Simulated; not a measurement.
# TaBr: from a guess to a relaxed structure, part 2 of 2

Where does this trial cell of TaBr go when cell and atoms are let free?

DFT PBE, scalar-relativistic, plane waves, PAW.

## 5. Relaxation on the finer mesh

The end of the coarse run is made exact in the group found at a tolerance of 0.06 Å and reduced to its primitive cell. The moments had died out, so spin is switched off.

input.yaml reads:

```yaml
crystal:
  lattice:
    - [0.0, 2.9113895154, 2.9113895154]
    - [2.9113895154, 0.0, 2.9113895154]
    - [2.9113895154, 2.9113895154, 0.0]
  atoms:
    - { symbol: Ta, position: [0.25, 0.25, 0.25] }
    - { symbol: Br, position: [0.5, 0.5, 0.5] }
basis:
  ecutwfc: 420
kpoints:
  mp_grid: { grid: [16, 16, 16] }
hamiltonian:
  xc: pbe
scf:
  occupations: { method: gaussian, width: 0.1 }
output:
  forces: true
  stress: true
  eigenvalues: true
  write_density: true
  write_potential: true
  elf: true
  volumetric_format: npy
relax:
  adjacent_minimum: "off"
  f_tol: 0.01
  max_steps: 80
  cell: { stress_tol: 0.05 }
```

Command:

```
> dft run input.yaml --threads 1 --pin off --max-ram 2048MiB --backend cpu --events-out ev --progress --plain --runs-dir out
```

Log, cut to the lines that bear on the results:

```text
Warning: RAYON_NUM_THREADS=1 ignored (pool sized by the plan → 1); use --threads N
[...]
Pseudopotentials: kind: paw
Pseudopotential: Ta, paw, valence charge 13, recommended cutoff 420 eV (normal), Ta.paw
Pseudopotential: Br, paw, valence charge 7, recommended cutoff 420 eV (normal), Br.paw
Functional definition: PBE
[...]
Crystal: 2 atoms, lattice volume = 49.355 Å³
Basis set: ecut = 420 eV, 941 PW (Γ), exchange–correlation on 60×60×60 points (8 copies of the dense FFT grid, shifted against one another)
Bands: 14, of which v1, the nominal top of the filled ones, is band 10 counted from 1 (9 counted from 0)
Symmetry: 24 space group operations
Space group: F-43m (ITA 216), of the structure as read, at distance tolerance 3.7e-5 Å
k-points: 145 of 4096 (time reversal used)
[...]
  atom   2  Br    -0.00000000     0.00000000     0.00000000
[...]
--- Stress (GPa, compression-positive) ---
       -0.005231       0.000000      -0.000000
        0.000000      -0.005231      -0.000000
       -0.000000      -0.000000      -0.005231
  P = ⅓ Tr σ = -0.0052 GPa (-0.052 kbar)
--- Band table (eV; the first three rows and the last of 145) ---
  k-point 0: bands = ["-57.4939", "-24.0750", "-24.0750", "-24.0750", "-7.7876", "3.9859", "3.9859", "3.9859", "9.4695", "10.7143", "10.7143", "14.3624", "14.3624", "14.3624"]
[...]
--- Relaxed structure (1 steps of the walk, 1 accepted, 1 SCFs on fresh bases) ---
  F+E_penalty+E_count = -12712.44579712 eV   max|allowed force component| = 1.064e-16 eV/Å   (the final SCF, on the basis selected at the relaxed cell)
  cell:  # Å, volume = 49.3550 Å³
    - [0.0, 2.9113895154, 2.9113895154]
    - [2.9113895154, 0.0, 2.9113895154]
    - [2.9113895154, 2.9113895154, 0.0]
  atoms:
    - { symbol: Ta, position: [0.24999999999999997, 0.24999999999999997, 0.24999999999999997] }
    - { symbol: Br, position: [0.49999999999999994, 0.49999999999999994, 0.49999999999999994] }
```

It took 24 s on 1 thread of Arm Neoverse V1, shared host; peak memory 0.42 GiB.

Step by step:

| step | E - E(step 1) (eV/cell) | largest force component (eV/Å) | pressure (GPa) | volume (Å³) |
| --- | --- | --- | --- | --- |
| 1 | 0.0000 | 0.0000 | -0.01 | 49.35 |
| 2 | 0.0000 | 0.0000 | -0.01 | 49.35 |

Step 1 is the start. Step 2 repeats the geometry before it on a plane-wave basis chosen anew for that cell, so its energy need not be comparable with the rows above.

Lengths and angles in the start's conventional setting:

|  | before | after | change |
| --- | --- | --- | --- |
| a (Å) | 5.823 | 5.823 | 0.0 % |
| b (Å) | 5.823 | 5.823 | 0.0 % |
| c (Å) | 5.823 | 5.823 | 0.0 % |
| volume (Å³/atom) | 24.68 | 24.68 | 0.0 % |
| shortest distance (Å) | 2.521 | 2.521 | 0.0 % |
| space group (0.01 Å) | F-43m | F-43m | same |

Forces and stress were held to the start's 24 operations: a distortion of lower symmetry was not tested.

Axes a, b and c in the maps are those of this run's conventional cell (a, b, c = 5.823, 5.823, 5.823 Å).

Density in a lattice plane of the grid's cell (edges 5.82 and 5.82 Å, at 0.000 of the third edge), which holds Br.

Ten even steps from ' ' (0.05 e/Å³) to '@' (1.15 e/Å³):
```
            ..::==%%@@**==**@@%%==::..          
              ..--**@@@@@@@@@@**--..            
              ..::--++**##**++--::..            
                ....::::::::::....              
....                  ......                  ..
::::::....                              ....::::
##**++--::..                          ..::--++**
@@@@@@**--..                          ..--**@@@@
==**@@%%==::..                      ..::==%%@@**
  ::%%@@++::..                      ..::++@@%%::
==**@@%%==::..                      ..::==%%@@**
@@@@@@**--..                          ..--**@@@@
##**++--::..                          ..::--++**
::::::....                              ....::::
....                  ......                  ..
                ....::::::::::....              
              ..::--++**##**++--::..            
              ..--**@@@@@@@@@@**--..            
            ..::==%%@@**==**@@%%==::..          
            ..::++@@%%::  ::%%@@++::..          
```
Columns run along the first of these edges and rows up along the second, over one cell in 24 and 20 even steps from the bottom left corner. Atoms in the plane (fractional): Br at (0.00, 0.50), Br at (0.50, 0.00).

ELF in the same plane.

Values, 12 rows by 12 columns:
```
0.34 0.29 0.21 0.30 0.73 0.74 0.34 0.74 0.73 0.30 0.21 0.29
0.23 0.21 0.18 0.20 0.41 0.73 0.80 0.73 0.41 0.20 0.18 0.21
0.36 0.30 0.20 0.20 0.20 0.30 0.37 0.30 0.20 0.20 0.20 0.30
0.80 0.73 0.41 0.20 0.18 0.21 0.23 0.21 0.18 0.20 0.41 0.73
0.34 0.74 0.73 0.30 0.21 0.29 0.34 0.29 0.21 0.30 0.73 0.74
0.04 0.34 0.80 0.36 0.23 0.34 0.39 0.34 0.23 0.37 0.80 0.34
0.34 0.74 0.73 0.30 0.21 0.29 0.34 0.29 0.21 0.30 0.73 0.74
0.80 0.73 0.41 0.20 0.18 0.21 0.23 0.21 0.18 0.20 0.41 0.73
0.37 0.30 0.20 0.20 0.20 0.30 0.36 0.30 0.20 0.20 0.20 0.30
0.23 0.21 0.18 0.20 0.41 0.73 0.80 0.73 0.41 0.20 0.18 0.21
0.34 0.29 0.21 0.30 0.73 0.74 0.34 0.74 0.73 0.30 0.21 0.29
0.39 0.34 0.23 0.37 0.80 0.34 0.04 0.34 0.80 0.36 0.23 0.34
```
Columns run along the first of these edges and rows up along the second, over one cell in 12 and 12 even steps from the bottom left corner. Atoms in the plane (fractional): Br at (0.00, 0.50), Br at (0.50, 0.00).

Both are smooth fields of the valence electrons: close to the nuclei they are not physical.

The highest ELF values outside the cores: 0.88 in the shell around Br, 0.8 Å from Br.

## 6. What came out

The summary covers parts 1 to 2. Changes of volume or cell count from the first structure of part 1.

| quantity | value |
| --- | --- |
| symmetry at the end (tolerance 0.05 Å) | space group F-43m (No. 216) |
| conventional cell | a = 5.823 Å, b = 5.823 Å, c = 5.823 Å, α = 90.00°, β = 90.00°, γ = 90.00° |
| volume | 24.68 Å³/atom |
| energy over the elements | +1.50 eV/atom |
| gap on the mesh | none (metal) |

What this shows: The space group F-43m (No. 216) is kept, and the volume per atom shrinks by 20.0 % from the first guess. With a positive formation energy it can't be a ground state. No finished test with a distortion of lower symmetry is shown, so the end may be a saddle point. Spin-orbit coupling is left out for Ta. Other magnetic orders were not searched.
